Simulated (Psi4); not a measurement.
**B3LYP/def2-SVP run of GaHCl2O (SMILES [OH][Ga]([Cl])[Cl])**

Aim: the vertical ionisation energy of GaHCl2O at B3LYP/def2-SVP, from 2 runs. The job is set up through a QCSchema input.

The calculation is run with Psi4 1.11.

18 further runs of the same task are left out: 16 that didn't finish, 2 set aside as unsound or not needed.

## (1) The molecule

GaHCl2O: 5 atoms, total charge 0, spin state singlet. As SMILES, `[OH][Ga]([Cl])[Cl]`. The shape is that of a PBE0-D4/def2-TZVP optimisation.

Bond lengths: O1–Ga2 1.765 Å, Ga2–Cl3 2.109 Å, Ga2–Cl4 2.123 Å, O1–H5 0.961 Å. Angles: O1–Ga2–Cl3 118.8°, O1–Ga2–Cl4 120.6°, Cl3–Ga2–Cl4 120.6°, Ga2–O1–H5 112.9°.

## (2) Energy and forces at B3LYP/def2-SVP

cl2gaho.json reads:

```json
{
 "schema_name": "qcschema_input",
 "schema_version": 1,
 "molecule": {
  "schema_name": "qcschema_molecule",
  "schema_version": 2,
  "symbols": ["O", "Ga", "Cl", "Cl", "H"],
  "geometry": [0.4809353, 2.55982301, 0.46468365, 0.22393255, -0.74549696, 0.10733644, 2.83458919, -3.08951324, 1.99876332, -2.66054541, -2.33626841, -2.18414545, -0.78461429, 3.47218278, -0.46487263],
  "molecular_charge": 0,
  "molecular_multiplicity": 1,
  "fix_symmetry": "c1"
 },
 "driver": "gradient",
 "model": {
  "method": "b3lyp",
  "basis": "def2-SVP"
 },
 "keywords": {
  "puream": true,
  "e_convergence": 1e-09,
  "d_convergence": 1e-08,
  "scf_type": "pk",
  "dft_radial_points": 99,
  "dft_spherical_points": 590,
  "scf_properties": ["LOWDIN_CHARGES", "DIPOLE", "QUADRUPOLE"]
 }
}
```

Launch:

```console
$ psi4 --qcschema cl2gaho.json -n 1 --memory 2200MB
```

stdout:

```text
[...]
  Running in c1 symmetry.
[...]
  Nuclear repulsion =  438.684256498237346
[...]
  Multiplicity = 1
[...]
  Nalpha       = 37
  Nbeta        = 37
[...]
    Number of basis functions: 87
[...]
   @RKS iter   1: -2918.80079825909343   -1.52869e+00   2.99220e-02 ADIIS/DIIS
[...]
   @RKS iter  13: -2920.69773315272187   -5.00222e-12   4.97383e-09 DIIS
[...]
  @RKS Final Energy: -2920.69773315272187
   => Energetics <=
    Nuclear Repulsion Energy =            438.6842564982373460
    One-Electron Energy =               -4933.1926841668255292
    Two-Electron Energy =                1687.0836801254927195
    DFT Exchange-Correlation Energy =    -113.2729856096261898
    Empirical Dispersion Energy =           0.0000000000000000
    VV10 Nonlocal Energy =                  0.0000000000000000
    Total Energy =                      -2920.6977331527218666
[...]
 Multipole Moments:
 ------------------------------------------------------------------------------------
     Multipole            Electronic (a.u.)      Nuclear  (a.u.)        Total (a.u.)
 ------------------------------------------------------------------------------------
 L = 1.  Multiply by 2.5417464519 to convert [e a0] to [Debye]
 Dipole X            :          0.1543068           -0.5305625           -0.3762557
 Dipole Y            :         -1.5841415            1.9761843            0.3920428
 Dipole Z            :          0.0417631           -0.3124848           -0.2707217
 Magnitude           :                                                    0.6070882
 L = 2.  Multiply by 1.3450342976 to convert [e a0^2] to [Debye ang]
 Quadrupole XX       :       -293.7807166          258.6811100          -35.0996067
 Quadrupole XY       :         22.9976428          -25.2632483           -2.2656055
[...]
  -Total Gradient:
     Atom            X                  Y                   Z
    ------   -----------------  -----------------  -----------------
       1       -0.004501040363    -0.001813814713    -0.003538158911
       2        0.000167566003    -0.002246153240     0.000014174700
       3       -0.005945919374     0.004912705768    -0.004328923410
       4        0.006079548569     0.003275879543     0.004829483120
       5        0.004198688165    -0.004140010110     0.003021978882
[...]
```

The result, in JSON:

```text
{
 "driver": "gradient",
 "model": {
  "method": "b3lyp",
  "basis": "def2-SVP"
 },
 "success": true,
 "return_result": [-0.0045010403630915685, -0.0018138147130895427, -0.0035381589109798606, 0.000167566003122413, -0.0022461532401046418, 1.4174700478424007e-05, -0.005945919373692557, 0.004912705768001152, -0.004328923409802052, 0.006079548569140697, 0.0032758795432616256, 0.004829483120192962, 0.00419868816463248, -0.0041400101100704245, 0.0030219788818305893],
 "properties": {
  "calcinfo_nbasis": 87,
  "calcinfo_nmo": 87,
  "calcinfo_nalpha": 37,
  "calcinfo_nbeta": 37,
  "calcinfo_natom": 5,
  "nuclear_repulsion_energy": 438.68425649823735,
  "return_energy": -2920.697733152722,
  "return_gradient": [-0.0045010403630915685, -0.0018138147130895427, -0.0035381589109798606, 0.000167566003122413, -0.0022461532401046418, 1.4174700478424007e-05, -0.005945919373692557, 0.004912705768001152, -0.004328923409802052, 0.006079548569140697, 0.0032758795432616256, 0.004829483120192962, 0.00419868816463248, -0.0041400101100704245, 0.0030219788818305893],
  "scf_one_electron_energy": -4933.1926841668255,
  "scf_two_electron_energy": 1687.0836801254927,
  "scf_xc_energy": -113.27298560962619,
  "scf_dipole_moment": [-0.37625569876548687, 0.392042784859127, -0.270721703051296],
  "scf_total_energy": -2920.697733152722,
  "scf_total_gradient": [-0.0045010403630915685, -0.0018138147130895427, -0.0035381589109798606, 0.000167566003122413, -0.0022461532401046418, 1.4174700478424007e-05, -0.005945919373692557, 0.004912705768001152, -0.004328923409802052, 0.006079548569140697, 0.0032758795432616256, 0.004829483120192962, 0.00419868816463248, -0.0041400101100704245, 0.0030219788818305893],
  "scf_iterations": 13
 }
}
```

Run time: 13 s. Hardware: 1 thread of Intel Xeon Platinum 8488C (Sapphire Rapids), shared host; peak memory 0.81 GiB.

## (3) The doublet cation

job.json reads:

```json
{
  "schema_name": "qcschema_input",
  "schema_version": 1,
  "molecule": {
    "schema_name": "qcschema_molecule",
    "schema_version": 2,
    "symbols": ["O", "Ga", "Cl", "Cl", "H"],
    "geometry": [0.4809353, 2.55982301, 0.46468365, 0.22393255, -0.74549696, 0.10733644, 2.83458919, -3.08951324, 1.99876332, -2.66054541, -2.33626841, -2.18414545, -0.78461429, 3.47218278, -0.46487263],
    "molecular_charge": 1,
    "molecular_multiplicity": 2,
    "fix_symmetry": "c1",
    "fix_com": true,
    "fix_orientation": true
  },
  "driver": "gradient",
  "model": {
    "method": "b3lyp",
    "basis": "def2-SVP"
  },
  "keywords": {
    "reference": "uks",
    "puream": true,
    "e_convergence": 1e-09,
    "d_convergence": 1e-08,
    "scf_type": "pk",
    "dft_radial_points": 99,
    "dft_spherical_points": 590,
    "maxiter": 100,
    "scf_properties": ["MULLIKEN_CHARGES", "LOWDIN_CHARGES", "QUADRUPOLE"]
  }
}
```

Launch:

```console
$ psi4 --qcschema job.json -n 1 --memory 2200MB
```

stdout (excerpt; [...] marks lines left out):

```text
[...]
  Running in c1 symmetry.
[...]
  Nuclear repulsion =  438.684256498237289
[...]
  Multiplicity = 2
[...]
  Nalpha       = 37
  Nbeta        = 36
[...]
    Number of basis functions: 87
[...]
   @UKS iter   1: -2918.31963398200423   -1.04752e+00   3.01540e-02 ADIIS/DIIS
[...]
   @UKS iter  30: -2920.28265099777900   -3.63798e-12   5.84332e-09 DIIS
[...]
   @S^2 Observed:                7.573376958E-01
[...]
  @UKS Final Energy: -2920.28265099777900
   => Energetics <=
    Nuclear Repulsion Energy =            438.6842564982372892
    One-Electron Energy =               -4915.0106041557755816
    Two-Electron Energy =                1669.0067791233361731
    DFT Exchange-Correlation Energy =    -112.9630824635762707
    Empirical Dispersion Energy =           0.0000000000000000
    VV10 Nonlocal Energy =                  0.0000000000000000
    Total Energy =                      -2920.2826509977790010
[...]
 Multipole Moments:
 ------------------------------------------------------------------------------------
     Multipole            Electronic (a.u.)      Nuclear  (a.u.)        Total (a.u.)
 ------------------------------------------------------------------------------------
 L = 1.  Multiply by 2.5417464519 to convert [e a0] to [Debye]
 Dipole X            :        -13.1765831           12.9635214           -0.2130617
 Dipole Y            :         90.6384019          -91.3979269           -0.7595251
 Dipole Z            :         -3.6815639            3.4285300           -0.2530339
 Magnitude           :                                                    0.8284321
 L = 2.  Multiply by 1.3450342976 to convert [e a0^2] to [Debye ang]
 Quadrupole XX       :       -288.1980373          260.9482909          -27.2497464
 Quadrupole XY       :         38.7860919          -41.2604172           -2.4743253
[...]
  Mulliken Charges: (a.u.)
   Center  Symbol    Alpha    Beta     Spin     Total
[...]
  -Total Gradient:
     Atom            X                  Y                   Z
    ------   -----------------  -----------------  -----------------
       1       -0.005949595363    -0.004258905755    -0.010328684659
       2       -0.000411861859     0.004078624503     0.001523773195
       3       -0.009101674027     0.009423828849    -0.005705194923
       4        0.007980420515     0.006570747101     0.005185137069
       5        0.007481623693    -0.015825576146     0.009324019775
[...]
```

The result, in JSON:

```text
{
 "driver": "gradient",
 "model": {
  "method": "b3lyp",
  "basis": "def2-SVP"
 },
 "success": true,
 "return_result": [-0.005949595362706506, -0.004258905755322451, -0.01032868465850395, -0.00041186185920923015, 0.004078624502777061, 0.0015237731950835023, -0.009101674027427203, 0.009423828848907426, -0.005705194923357609, 0.007980420515373843, 0.006570747101389093, 0.005185137068864434, 0.0074816236934467095, -0.015825576145812398, 0.009324019775256626],
 "properties": {
  "calcinfo_nbasis": 87,
  "calcinfo_nmo": 87,
  "calcinfo_nalpha": 37,
  "calcinfo_nbeta": 36,
  "calcinfo_natom": 5,
  "nuclear_repulsion_energy": 438.6842564982373,
  "return_energy": -2920.282650997779,
  "return_gradient": [-0.005949595362706506, -0.004258905755322451, -0.01032868465850395, -0.00041186185920923015, 0.004078624502777061, 0.0015237731950835023, -0.009101674027427203, 0.009423828848907426, -0.005705194923357609, 0.007980420515373843, 0.006570747101389093, 0.005185137068864434, 0.0074816236934467095, -0.015825576145812398, 0.009324019775256626],
  "scf_one_electron_energy": -4915.010604155776,
  "scf_two_electron_energy": 1669.0067791233362,
  "scf_xc_energy": -112.96308246357627,
  "scf_dipole_moment": [-0.21306168745844367, -0.7595250961675504, -0.2530338703799395],
  "scf_total_energy": -2920.282650997779,
  "scf_total_gradient": [-0.005949595362706506, -0.004258905755322451, -0.01032868465850395, -0.00041186185920923015, 0.004078624502777061, 0.0015237731950835023, -0.009101674027427203, 0.009423828848907426, -0.005705194923357609, 0.007980420515373843, 0.006570747101389093, 0.005185137068864434, 0.0074816236934467095, -0.015825576145812398, 0.009324019775256626],
  "scf_iterations": 30
 }
}
```

Run time: 30 s. Hardware: 1 thread of Intel Xeon Platinum 8488C (Sapphire Rapids), shared host; peak memory 0.81 GiB.

## (4) Results

At B3LYP/def2-SVP:

```
                                          quantity           value
                     singlet GaHCl2O: total energy  -2920.69773 Eh
                    singlet GaHCl2O: dipole moment          1.54 D
                      singlet GaHCl2O: HOMO energy        -8.85 eV
                      singlet GaHCl2O: LUMO energy        -1.64 eV
                    singlet GaHCl2O: HOMO–LUMO gap         7.21 eV
         singlet GaHCl2O: largest force on an atom      0.455 eV/Å
                      doublet cation: total energy  -2920.28265 Eh
doublet cation: HOMO energy (highest over α and β)       -14.76 eV
 doublet cation: LUMO energy (lowest over α and β)       -13.71 eV
                              doublet cation: ⟨S²⟩           0.757
          doublet cation: largest force on an atom      1.020 eV/Å
vertical ionisation energy (to the doublet cation)       11.295 eV
```

What this shows: The vertical ionisation energy comes to 11.29 eV (1090 kJ/mol). The largest force (singlet GaHCl2O) is 0.45 eV/Å: the shape isn't a stationary point for this species at this level. −ε(HOMO) before ionisation, 8.85 eV, is 2.45 eV below this ionisation energy. Mulliken charges (doublet cation) run from -0.21 on O1 to +0.73 on Ga2.
